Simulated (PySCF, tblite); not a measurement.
# C6H5BrN radical: geometry, infrared bands and EPR parameters

What infrared bands and EPR parameters should C6H5BrN radical (`N#C[C@@H]1[C@@H]2[CH][C@@]1(Br)C2`) show?

The runs use tblite 0.8.0 and PySCF 2.14.0, with density-fitted response routines of our own; the level of theory stands in each step. All values are computed, except where a source is named. Atoms are numbered from 0 throughout.

## 1. Starting geometry

13 atoms, charge 0, multiplicity 2; geometry from: force field or distance geometry start.

Bonds of the start (Å): N0–C1 1.17, C1–C2 1.47, C2–C3 1.49, C3–C4 1.46, C4–C5 1.52, C5–Br6 1.76, C5–C7 1.50, C5–C2 1.53, C7–C3 1.50, C2–H8 1.09, C3–H9 1.02, C4–H10 1.11, C7–H11 1.10, C7–H12 1.10.

## 2. Optimising the geometry with GFN2-xTB

The job: settings as JSON, then the geometry in Å.

```
{"job": {"kind": "relax", "xc": "GFN2-xTB", "basis": "xTB"}, "charge": 0, "multiplicity": 2}
N      2.275000    -1.640800    -1.233200
C      1.457800    -1.184900    -0.529200
C      0.464000    -0.601200     0.389800
C     -0.882300    -0.461000    -0.232700
C     -0.275200     0.517500    -1.135100
C      0.301100     0.912000     0.212000
Br     1.460200     2.186400     0.567500
C     -1.097000     0.691000     0.711400
H      0.500300    -0.968900     1.419200
H     -1.561700    -1.194100    -0.434100
H      0.463700     0.027900    -1.811400
H     -1.230000     0.363500     1.757400
H     -1.880100     1.353100     0.300800
```

Launch:

```console
> OMP_NUM_THREADS=1 python probes_run.py task.json out
```

The driver reads the jobs from task.json and runs them one after another.

**Question.** This job is followed by: GFN2-xTB harmonic vibrations, gas phase; UKS B3LYP, def2-TZVP-core on Br, pcH-1 on C H N, non-relativistic, mean-field spin-orbit, GIAO. Predict these results of the whole session: strongest single infrared mode (GFN2-xTB); zero-point energy (GFN2-xTB); g(iso) (B3LYP); ⟨S²⟩; largest a(iso); potential on the surface of density 0.002 e/bohr³, 1st and 99th percentile.

The runs gave:

| quantity | value |
| --- | --- |
| strongest single infrared mode (GFN2-xTB) | 2401 cm⁻¹, 153 km/mol |
| zero-point energy (GFN2-xTB) | 56.3 kcal/mol |
| g(iso) (B3LYP) | 2.00205 |
| ⟨S²⟩ | 0.753 (exact 0.75) |
| largest a(iso) | 13C on C4, 259.9 MHz |
| potential on the surface of density 0.002 e/bohr³, 1st and 99th percentile | -1.67 V and 1.43 V |

**Reading.** Relaxing lowered the energy by 1.021 eV in 36 steps; the close pair that moved most is C5–Br6, from 1.759 to 1.921 Å. No mode is imaginary among the 33: a minimum at this level. The strongest single mode, at 2401 cm⁻¹, moves mainly C1 and N0. Unscaled tight-binding wavenumbers are off by several per cent, some by more. Its intensities can rank the bands wrongly. Most of the unpaired spin sits on C4 (1.01 e). The isotropic g lies 0.3 ppt below the free-electron value. The hyperfine terms hold no scalar relativity, which the heavier nuclei need. These values are for one conformer; the search (at its own cheap level) found 1 more, at 0.13 kcal/mol, and measured spectra average over such forms.

Wall times with 13 atoms in the input: PySCF, 3.2 min on one thread of Arm Neoverse V1. Each time covers all that its run computed. The hosts were shared with other jobs, which can slow a run.
